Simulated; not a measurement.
# AlH6NO2Si: molecular dynamics, part 2 of 2

Aim: follow the molecule's vibrations and see whether its bonds hold. The start is relaxed first. Runs: 150 steps of 0.5 fs under a Nosé-Hoover thermostat at 100 K; 150 steps of 0.5 fs at constant energy, with velocities drawn for 300 K.

RKS B3LYP/6-31G. The steps go on from the part before.

## (8) More of the same log: dynamics from the last frame of an earlier run

Output, continued, shortened:

```text
md step    75: t =    37.50 fs  T =   215.4 K  F+E_penalty+E_count = -20157.94749391 eV  E_kin = 0.250610 eV  conserved = -20157.69688361 eV  (25 SCF iters)
[...]
md step    94: t =    47.00 fs  T =   208.5 K  F+E_penalty+E_count = -20157.93936769 eV  E_kin = 0.242593 eV  conserved = -20157.69677426 eV  (23 SCF iters)
[...]
md step   113: t =    56.50 fs  T =   209.6 K  F+E_penalty+E_count = -20157.94045894 eV  E_kin = 0.243858 eV  conserved = -20157.69660091 eV  (23 SCF iters)
[...]
md step   132: t =    66.00 fs  T =   188.0 K  F+E_penalty+E_count = -20157.91525699 eV  E_kin = 0.218740 eV  conserved = -20157.69651735 eV  (25 SCF iters)
[...]
md step   149: t =    74.50 fs  T =   183.4 K  F+E_penalty+E_count = -20157.90986080 eV  E_kin = 0.213333 eV  conserved = -20157.69652733 eV  (25 SCF iters)
[...]
Atom 1 at    -0.536590    -0.376809     1.413100 Å, force    -0.438738     0.406556    -0.181718 eV/Å
Atom 2 at    -1.335627    -0.302909     2.938557 Å, force     0.664702    -0.231782    -0.315850 eV/Å
Atom 3 at    -2.792191    -0.701029     2.865767 Å, force     0.051584     0.146031    -0.112781 eV/Å
Atom 4 at    -0.674357    -1.333416     3.850590 Å, force    -0.125239     0.393113    -0.110498 eV/Å
Atom 5 at    -1.215717     1.114408     3.498732 Å, force    -0.068651    -0.404264    -0.059217 eV/Å
Atom 6 at     1.535782     0.087844    -0.795960 Å, force    -1.578449    -0.122217     0.192553 eV/Å
Atom 7 at     1.859375     0.048255    -1.755348 Å, force     0.228717     0.155777     0.459223 eV/Å
Atom 8 at     2.143840     0.392775    -0.064598 Å, force     0.955758     0.159957    -0.135795 eV/Å
Atom 9 at    -1.216619    -0.653304    -1.527839 Å, force    -0.813400    -0.236835    -0.571172 eV/Å
Atom 10 at    -1.997939    -1.070200    -1.896603 Å, force     0.236806     0.190607     0.162872 eV/Å
Dipole moment:    -0.171204     0.075575    -0.005083 e Å
```

Run time: 10 min. Hardware: 1 thread of Arm Neoverse V1, shared host; peak memory 0.14 GiB.

## (9) What the atoms did

The trajectory, every 8 steps (energies from step 0):

| time (fs) | T (K) | potential energy change (meV/atom) | total energy change (meV/atom) |
| --- | --- | --- | --- |
| 0.0 | 300 | 0.0 | 0.00 |
| 4.0 | 220 | 8.5 | 0.04 |
| 8.0 | 205 | 10.1 | 0.01 |
| 12.0 | 119 | 19.2 | 0.05 |
| 16.0 | 158 | 15.1 | 0.03 |
| 20.0 | 182 | 12.5 | 0.02 |
| 24.0 | 134 | 17.6 | 0.04 |
| 28.0 | 184 | 12.3 | 0.01 |
| 32.0 | 186 | 12.1 | 0.03 |
| 36.0 | 193 | 11.3 | 0.04 |
| 40.0 | 216 | 8.9 | 0.02 |
| 44.0 | 169 | 13.9 | 0.06 |
| 48.0 | 216 | 8.9 | 0.03 |
| 52.0 | 182 | 12.5 | 0.06 |
| 56.0 | 203 | 10.3 | 0.04 |
| 60.0 | 241 | 6.2 | 0.02 |
| 64.0 | 187 | 12.0 | 0.05 |
| 68.0 | 222 | 8.3 | 0.02 |
| 72.0 | 219 | 8.6 | 0.02 |
| 75.0 | 183 | 12.4 | 0.04 |

time (fs), T (K) and a bar:
```
      0.0        300 ##############################
      3.5        225 ##################
      6.5        212 ################
     10.0        160 ########
     13.0        111 
     16.5        168 #########
     19.5        187 ############
     23.0        137 ####
     26.0        146 ######
     29.5        194 #############
     32.5        184 ############
     36.0        193 #############
     39.0        220 #################
     42.5        177 ##########
     45.5        191 #############
     49.0        219 #################
     52.0        182 ###########
     55.5        197 ##############
     58.5        242 #####################
     62.0        217 #################
     65.0        179 ###########
     68.5        227 ##################
     71.5        226 ##################
     75.0        183 ###########
```

## (10) Snapshots as a file

Extended XYZ, with forces in eV/Å:

```xyz
11
time_fs=9.5 T=173 dE=0.1478
Al   -0.163   -0.352   -0.296    0.341    0.548   -0.050
O    -0.827   -0.291    1.269    0.066   -0.162    1.770
Si   -1.212   -0.290    2.967   -0.019   -0.583   -1.000
H    -2.695   -0.572    3.068    0.088    0.366    0.081
H    -0.610   -1.436    3.785    0.140    0.253   -0.392
H    -0.755    0.992    3.610   -0.171    0.014   -0.068
N     1.546    0.171   -0.626   -1.028   -0.180   -0.155
H     1.810    0.261   -1.602    0.377    0.040    0.264
H     2.187    0.580    0.042   -0.005   -0.167   -0.218
O    -1.205   -0.663   -1.587    0.887    0.016    0.085
H    -2.014   -0.780   -2.049   -0.676   -0.145   -0.316
11
time_fs=19.0 T=189 dE=0.1289
Al   -0.126   -0.363   -0.297   -0.794    0.573    0.673
O    -0.848   -0.293    1.309    0.987   -0.203   -0.842
Si   -1.233   -0.296    2.957   -0.265    0.115   -0.203
H    -2.711   -0.505    3.107   -0.050    0.035    0.053
H    -0.535   -1.352    3.731    0.210   -0.436    0.064
H    -0.833    0.975    3.632   -0.019    0.307   -0.018
N     1.563    0.178   -0.673   -0.544    0.089   -0.244
H     1.848    0.391   -1.629   -0.085   -0.256    0.317
H     2.235    0.526   -0.004   -0.027   -0.161    0.092
O    -1.227   -0.657   -1.566    1.192    0.042    0.295
H    -2.069   -0.734   -1.981   -0.606   -0.106   -0.185
11
time_fs=28.0 T=184 dE=0.1349
Al   -0.110   -0.356   -0.281   -1.094    0.481    0.310
O    -0.824   -0.304    1.318    0.746   -0.106   -1.028
Si   -1.255   -0.300    2.946    0.428    0.372    0.475
H    -2.738   -0.415    3.173    0.015   -0.358   -0.108
H    -0.417   -1.398    3.614   -0.467    0.298    0.038
H    -0.948    1.056    3.589    0.139   -0.353   -0.125
N     1.542    0.184   -0.714    0.282    0.003    0.362
H     1.907    0.397   -1.636   -0.370   -0.217    0.079
H     2.256    0.357   -0.013   -0.105   -0.034   -0.023
O    -1.222   -0.653   -1.551    0.689   -0.017   -0.001
H    -2.128   -0.729   -1.828   -0.264   -0.067    0.021
11
time_fs=37.5 T=215 dE=0.0986
Al   -0.123   -0.333   -0.256    0.197    0.450   -0.772
O    -0.765   -0.321    1.291   -0.534    0.002    1.783
Si   -1.270   -0.295    2.938    0.193   -0.304   -0.973
H    -2.746   -0.560    3.154    0.147    0.046   -0.233
H    -0.512   -1.390    3.609    0.077   -0.075    0.299
H    -0.951    1.033    3.516    0.080    0.266    0.210
N     1.522    0.185   -0.727   -0.228   -0.513    0.112
H     1.807    0.262   -1.699    0.092    0.056    0.388
H     2.269    0.167   -0.049    0.313    0.266   -0.245
O    -1.199   -0.651   -1.542   -0.664   -0.181   -0.473
H    -2.160   -0.758   -1.582    0.328   -0.013   -0.097
11
time_fs=47.0 T=209 dE=0.1067
Al   -0.134   -0.296   -0.250    0.177    0.117    0.182
O    -0.725   -0.338    1.334    0.103   -0.018   -0.116
Si   -1.275   -0.296    2.912    0.217   -0.236    0.731
H    -2.719   -0.683    2.968   -0.251    0.303   -0.018
H    -0.613   -1.345    3.770    0.154    0.025   -0.069
H    -0.935    1.044    3.527   -0.293   -0.076   -0.049
N     1.503    0.156   -0.719    0.720   -0.191   -1.219
H     1.729    0.188   -1.719   -0.333    0.084    0.346
H     2.375    0.182   -0.224    0.029    0.130    0.646
O    -1.194   -0.657   -1.554   -1.065   -0.191   -0.051
H    -2.151   -0.828   -1.434    0.543    0.053   -0.384
11
time_fs=56.0 T=203 dE=0.1135
Al   -0.140   -0.259   -0.242   -0.440   -0.460   -0.009
O    -0.683   -0.356    1.375    0.866    0.035   -1.428
Si   -1.279   -0.305    2.905   -0.896    0.111    1.556
H    -2.767   -0.586    2.780    0.183   -0.021    0.279
H    -0.626   -1.275    3.878   -0.107    0.029   -0.326
H    -1.102    1.061    3.532   -0.022   -0.045   -0.101
N     1.522    0.116   -0.739   -1.020   -0.031   -0.562
H     1.605    0.206   -1.749    0.742    0.062    0.348
H     2.318    0.299   -0.166    0.469    0.129   -0.088
O    -1.210   -0.666   -1.569   -0.486   -0.011    0.474
H    -2.154   -0.931   -1.532    0.711    0.201   -0.143
11
time_fs=65.5 T=182 dE=0.1381
Al   -0.157   -0.233   -0.242    0.042   -0.687   -1.758
O    -0.603   -0.372    1.368   -0.365    0.188    1.467
Si   -1.304   -0.309    2.931   -0.289    0.465   -1.144
H    -2.780   -0.521    2.772   -0.091   -0.383    0.113
H    -0.651   -1.265    3.841    0.154   -0.345    0.291
H    -1.271    1.076    3.487    0.341    0.220    0.154
N     1.524    0.083   -0.772    0.387    0.712   -0.392
H     1.857    0.228   -1.724   -0.664   -0.398   -0.017
H     2.268    0.425   -0.189    0.046   -0.113    0.698
O    -1.221   -0.666   -1.560   -0.272    0.024    0.333
H    -2.107   -1.026   -1.747    0.712    0.318    0.255
11
time_fs=75.0 T=183 dE=0.1364
Al   -0.173   -0.229   -0.285    0.887   -0.457    0.672
O    -0.537   -0.377    1.413   -0.439    0.407   -0.182
Si   -1.336   -0.303    2.939    0.665   -0.232   -0.316
H    -2.792   -0.701    2.866    0.052    0.146   -0.113
H    -0.674   -1.333    3.851   -0.125    0.393   -0.111
H    -1.216    1.114    3.499   -0.069   -0.404   -0.059
N     1.536    0.088   -0.796   -1.578   -0.122    0.193
H     1.859    0.048   -1.755    0.229    0.156    0.459
H     2.144    0.393   -0.065    0.956    0.160   -0.136
O    -1.217   -0.653   -1.528   -0.813   -0.237   -0.571
H    -1.998   -1.070   -1.897    0.237    0.191    0.163
```

Reading of run 2. The temperature starts at 300 K and averages 206 K in the second half, where it ranges from 168 to 245 K. The total energy strays from its start by at most 0.06 meV/atom, 0.3 % of the mean kinetic energy, so a step of 0.5 fs is short enough over this time. The bonds all hold.

## (11) What came out

What follows sums up all 2 parts.

```
                                     quantity                                    value
                      relaxation of the start                 15 moves, 1.357 eV lower
                                run 1: length                      150 steps of 0.5 fs
      run 1: temperature, first and last step                             100 and 56 K
              run 1: temperature, second half               mean 61 K, from 39 to 88 K
         run 1: potential energy, second half   +5 meV/atom from this run's first step
run 1: largest change of the conserved energy                            0.03 meV/atom
                run 1: bonds formed or broken                                        0
                                run 2: length                      150 steps of 0.5 fs
      run 2: temperature, first and last step                            300 and 183 K
              run 2: temperature, second half            mean 206 K, from 168 to 245 K
         run 2: potential energy, second half  +10 meV/atom from this run's first step
    run 2: largest change of the total energy                            0.06 meV/atom
                run 2: bonds formed or broken                                        0
```

What this shows: Mean temperatures of the second halves: 61 K, 206 K. No bond formed or broke in any run. A run of 75 fs with 11 atoms shows the motion but fixes no equilibrium value. The nuclei move classically, without zero-point motion, which matters most for hydrogen. The basis is very small, so the numbers are rough.
